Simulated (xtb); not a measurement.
# GFN1-xTB run of SbCl2 (SMILES [Cl][Sb][Cl])

Aim: a geometry optimisation of SbCl2. 

The calculation is run with xtb 6.7.1.

2 further runs of the same task are left out: 2 set aside as unsound or not needed.

### Step 1. The molecule

SbCl2 has 3 atoms, charge 0, and is taken as a doublet. SMILES: `[Cl][Sb][Cl]`. The shape is that of a PBE0-D4/def2-TZVP optimisation. The run starts from this shape.

Bond lengths: Cl1–Sb2 2.337 Å, Sb2–Cl3 2.337 Å. Angles: Cl1–Sb2–Cl3 98.6°.

### Step 2. A structure relaxation at GFN1-xTB

struc.tmol reads:

```
$coord
      1.982511677345      2.479887593346      1.338115068848  cl
     -1.544851106882      0.837715591047     -0.749654353639  sb
     -0.458258585222     -3.440057437269     -0.613594072666  cl
$end
```

On the command line:

```bash
xtb -c 0 --uhf 1 -o vtight --gfn 1 -- struc.tmol | tee out.txt
```

The program printed:

```text
* xtb version 6.7.1
[...]
          :  # basis functions                  30          :
[...]
          :  # electrons                        19          :
[...]
          :  Hamiltonian                  GFN1-xTB          :
[...]
          :  net charge                          0          :
          :  unpaired electrons                  1          :
[...]
   *** convergence criteria satisfied after 8 iterations ***
[...]
   *** GEOMETRY OPTIMIZATION CONVERGED AFTER 6 ITERATIONS ***
[...]
   *** convergence criteria satisfied after 3 iterations ***
[...]
         ::                     SUMMARY                     ::
         :::::::::::::::::::::::::::::::::::::::::::::::::::::
         :: total energy             -11.075732130934 Eh    ::
         :: gradient norm              0.000043004521 Eh/a0 ::
         :: HOMO-LUMO gap              2.945307069055 eV    ::
         ::.................................................::
         :: SCC energy               -11.081226118373 Eh    ::
         :: -> electrostatic           0.014413666698 Eh    ::
         :: repulsion energy           0.006733400668 Eh    ::
         :: dispersion energy         -0.001239413230 Eh    ::
         :: halogen bond corr.         0.000000000000 Eh    ::
         :: add. restraining           0.000000000000 Eh    ::
         :: total charge              -0.000000000000 e     ::
         :::::::::::::::::::::::::::::::::::::::::::::::::::::
[...]
        10        1.0000           -0.3485054              -9.4833 (HOMO)
        11                         -0.2402673              -6.5380 (LUMO)
[...]
     #   Z sym  total        # sym  WBO       # sym  WBO       # sym  WBO
 ---------------------------------------------------------------------------
     1  17 cl   1.376 --     2 sb   1.337
     2  51 sb   2.674 --     1 cl   1.337     3 cl   1.337
     3  17 cl   1.376 --     2 sb   1.337
 ---------------------------------------------------------------------------
[...]
          | TOTAL ENERGY              -11.075732130934 Eh   |
          | GRADIENT NORM               0.000043004521 Eh/α |
          | HOMO-LUMO GAP               2.945307069055 eV   |
           -------------------------------------------------
[...]
```

Standard error:

```text
normal termination of xtb
```

It took 0.058 s on 1 thread of Intel Xeon Platinum 8488C (Sapphire Rapids), shared host.

Steps, from the record of the run:

| step | energy from the first frame kept (eV) |
| --- | --- |
| 0 | 0.0000 |
| 1 | 0.0145 |
| 2 | -0.0023 |
| 3 | -0.0023 |
| 4 | -0.0023 |
| 5 | -0.0023 |

After the run. Bond lengths: Cl1–Sb2 2.346 Å, Sb2–Cl3 2.346 Å. Angles: Cl1–Sb2–Cl3 97.4°.

### Step 3. Results

Level: GFN1-xTB.

| quantity | value |
| --- | --- |
| total energy at the end | -11.07573 Eh |
| dipole moment | 4.72 D |
| HOMO energy (partly filled) | -9.48 eV |
| LUMO energy | -6.54 eV |
| dispersion energy | -3.25 kJ/mol |

**Reading.** At the final geometry: Bond lengths: Cl1–Sb2 2.346 Å, Sb2–Cl3 2.346 Å. Angles: Cl1–Sb2–Cl3 97.4°. The optimisation took 6 steps and changed the energy by -0.002 eV. Mulliken charges run from -0.15 on Cl3 to +0.29 on Sb2.
